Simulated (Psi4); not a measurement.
# TPSS/aug-cc-pVTZ run of H2 (hydrogen)

Aim: the vertical electron affinity of H2 (hydrogen) at TPSS/aug-cc-pVTZ, from 2 runs. 

The calculation is run with Psi4 1.11.

9 further runs of the same task are left out: 7 that didn't finish, 2 set aside as unsound or not needed.

## Step 1: The molecule

H2 has 2 atoms, charge 0, and is taken as a singlet. As SMILES, `[H][H]`. The coordinates come from a PBE0-D4/def2-TZVP relaxation.

Bond lengths: H1–H2 0.746 Å.

## Step 2: The energy at TPSS/aug-cc-pVTZ

Input file run.py:

```python
import numpy as np
from ase.calculators.psi4 import Psi4
from ase import Atoms

a = Atoms(['H', 'H'], positions=[
    [0.319300, -0.099200, 0.165500],
    [-0.319300, 0.099200, -0.165500],
])
calc = Psi4(atoms=a, method='tpss', basis='aug-cc-pVTZ', memory='1600MB', num_threads=1, charge=0, multiplicity=1, label='calc')
calc.psi4.set_options({'puream': True, 'e_convergence': 1e-09, 'd_convergence': 1e-08, 'scf_type': 'pk', 'dft_radial_points': 99, 'dft_spherical_points': 590})
a.calc = calc

print(f'energy: {a.get_potential_energy():.6f} eV')
```

Launch:

```console
$ python run.py
```

calc.dat:

```text
[...]
  Running in c1 symmetry.
[...]
  Nuclear repulsion =    0.709214241018519
[...]
  Multiplicity = 1
[...]
  Nalpha       = 1
  Nbeta        = 1
[...]
    Number of basis functions: 46
[...]
   @RKS iter   1:    -1.17187032493035   -2.36489e-01   2.20983e-03 ADIIS/DIIS
[...]
   @RKS iter  10:    -1.17982765521674   -2.73870e-11   8.61668e-09 DIIS
[...]
    Orbital Energies [Eh]
    ---------------------
    Doubly Occupied:
       1A     -0.393199
    Virtual:
       2A      0.018364     3A      0.020142     4A      0.114101
       5A      0.114118     6A      0.114195     7A      0.215344
       8A      0.231661     9A      0.231692    10A      0.312269
      11A      0.344252    12A      0.639897    13A      0.642975
      14A      0.643075    15A      0.758693    16A      0.758876
      17A      0.761225    18A      0.761484    19A      0.761789
      20A      0.918899    21A      0.919016    22A      0.932270
      23A      0.932574    24A      0.938537    25A      1.316399
[...]
  @RKS Final Energy:    -1.17982765521674
   => Energetics <=
    Nuclear Repulsion Energy =              0.7092142410185192
    One-Electron Energy =                  -2.5023144298115660
    Two-Electron Energy =                   1.3213041090426922
    DFT Exchange-Correlation Energy =      -0.7080315754663878
    Empirical Dispersion Energy =           0.0000000000000000
    VV10 Nonlocal Energy =                  0.0000000000000000
    Total Energy =                         -1.1798276552167426
[...]
 Multipole Moments:
 ------------------------------------------------------------------------------------
     Multipole            Electronic (a.u.)      Nuclear  (a.u.)        Total (a.u.)
 ------------------------------------------------------------------------------------
 L = 1.  Multiply by 2.5417464519 to convert [e a0] to [Debye]
 Dipole X            :          0.0000096            0.0000000            0.0000096
 Dipole Y            :         -0.0000032            0.0000000           -0.0000032
 Dipole Z            :          0.0000051            0.0000000            0.0000051
 Magnitude           :                                                    0.0000114
[...]
```

The script printed:

```text
energy: -32.104746 eV
```

Run time: 4.5 s. Hardware: 1 thread of AMD EPYC 9R45 (Zen 5), shared host; peak memory 0.61 GiB.

## Step 3: The doublet anion: energy and forces at UTPSS/aug-cc-pVTZ

Input file h2.inp:

```
memory 1.6 GB

molecule system {
  -1 2
  H      0.319300    -0.099200     0.165500
  H     -0.319300     0.099200    -0.165500
  symmetry c1
}

set reference uks
set puream true
set e_convergence 1e-09
set d_convergence 1e-08
set scf_type pk
set dft_radial_points 99
set dft_spherical_points 590
set maxiter 100

energy_value, wavefunction = gradient("tpss/aug-cc-pVTZ", return_wfn=True)
oeprop(wavefunction, "WIBERG_LOWDIN_INDICES", "MAYER_INDICES", "MULLIKEN_CHARGES", title="TPSS")
```

Launch:

```console
$ psi4 -i h2.inp -o h2.out -n 1
```

h2.out:

```text
[...]
  Running in c1 symmetry.
[...]
  Nuclear repulsion =    0.709214241018519
[...]
  Multiplicity = 2
[...]
  Nalpha       = 2
  Nbeta        = 1
[...]
    Number of basis functions: 46
[...]
   @UKS iter   1:    -1.02664407142572   -9.12623e-02   4.92180e-03 ADIIS/DIIS
[...]
   @UKS iter  11:    -1.14009698265627   -7.63967e-12   2.81411e-09 DIIS
[...]
   @S^2 Observed:                7.503096038E-01
[...]
    Orbital Energies [Eh]
    ---------------------
    Alpha Occupied:
       1A     -0.238748     2A      0.085229
    Alpha Virtual:
       3A      0.100113     4A      0.250050     5A      0.260723
       6A      0.260723     7A      0.377358     8A      0.377358
       9A      0.419298    10A      0.466460    11A      0.586336
      12A      0.764834    13A      0.797697    14A      0.797697
      15A      0.886435    16A      0.886435    17A      0.904952
      18A      0.904952    19A      0.934504    20A      1.080116
      21A      1.080116    22A      1.094448    23A      1.094448
      24A      1.099454    25A      1.474739    26A      1.887142
[...]
  @UKS Final Energy:    -1.14009698265627
   => Energetics <=
    Nuclear Repulsion Energy =              0.7092142410185193
    One-Electron Energy =                  -2.7622762543605370
    Two-Electron Energy =                   1.7026391838034185
    DFT Exchange-Correlation Energy =      -0.7896741531176680
    Empirical Dispersion Energy =           0.0000000000000000
    VV10 Nonlocal Energy =                  0.0000000000000000
    Total Energy =                         -1.1400969826562672
[...]
 Multipole Moments:
 ------------------------------------------------------------------------------------
     Multipole            Electronic (a.u.)      Nuclear  (a.u.)        Total (a.u.)
 ------------------------------------------------------------------------------------
 L = 1.  Multiply by 2.5417464519 to convert [e a0] to [Debye]
 Dipole X            :         -0.0000000            0.0000000           -0.0000000
 Dipole Y            :         -0.0000000            0.0000000           -0.0000000
 Dipole Z            :          0.0000000            0.0000000            0.0000000
 Magnitude           :                                                    0.0000000
[...]
  -Total Gradient:
     Atom            X                  Y                   Z
    ------   -----------------  -----------------  -----------------
       1       -0.005324057818    -0.000000000000    -0.000000000000
       2        0.005324057819    -0.000000000000     0.000000000000
[...]
  Mulliken Charges: (a.u.)
   Center  Symbol    Alpha    Beta     Spin     Total
       1     H     1.00000  0.50000  0.50000 -0.50000
       2     H     1.00000  0.50000  0.50000 -0.50000
   Total alpha =  2.00000, Total beta =  1.00000, Total charge = -1.00000
  Mayer Bond Indices:
  Total Bond Index:
  Irrep: 1 Size: 2 x 2
                 1                   2
[...]
```

Wall time 8.1 s (1 thread of AMD EPYC 9R45 (Zen 5), shared host); peak memory 0.6 GiB.

## Step 4: Summary of results

Level: TPSS/aug-cc-pVTZ.

| quantity | value |
| --- | --- |
| singlet H2: total energy | -1.17983 Eh |
| singlet H2: dipole moment | 0.00 D |
| singlet H2: HOMO energy | -10.70 eV |
| singlet H2: LUMO energy | 0.50 eV |
| singlet H2: HOMO–LUMO gap | 11.20 eV |
| doublet anion: total energy | -1.14010 Eh |
| doublet anion: HOMO energy (highest over α and β) | 2.32 eV |
| doublet anion: LUMO energy (lowest over α and β) | 2.69 eV |
| doublet anion: ⟨S²⟩ | 0.750 |
| doublet anion: largest force on an atom | 0.274 eV/Å |
| vertical electron affinity (to the doublet anion) | -1.081 eV |

The anion lies 1.08 eV (25 kcal/mol) above the neutral: the electron isn't bound at this level, and such a value depends on the basis. 
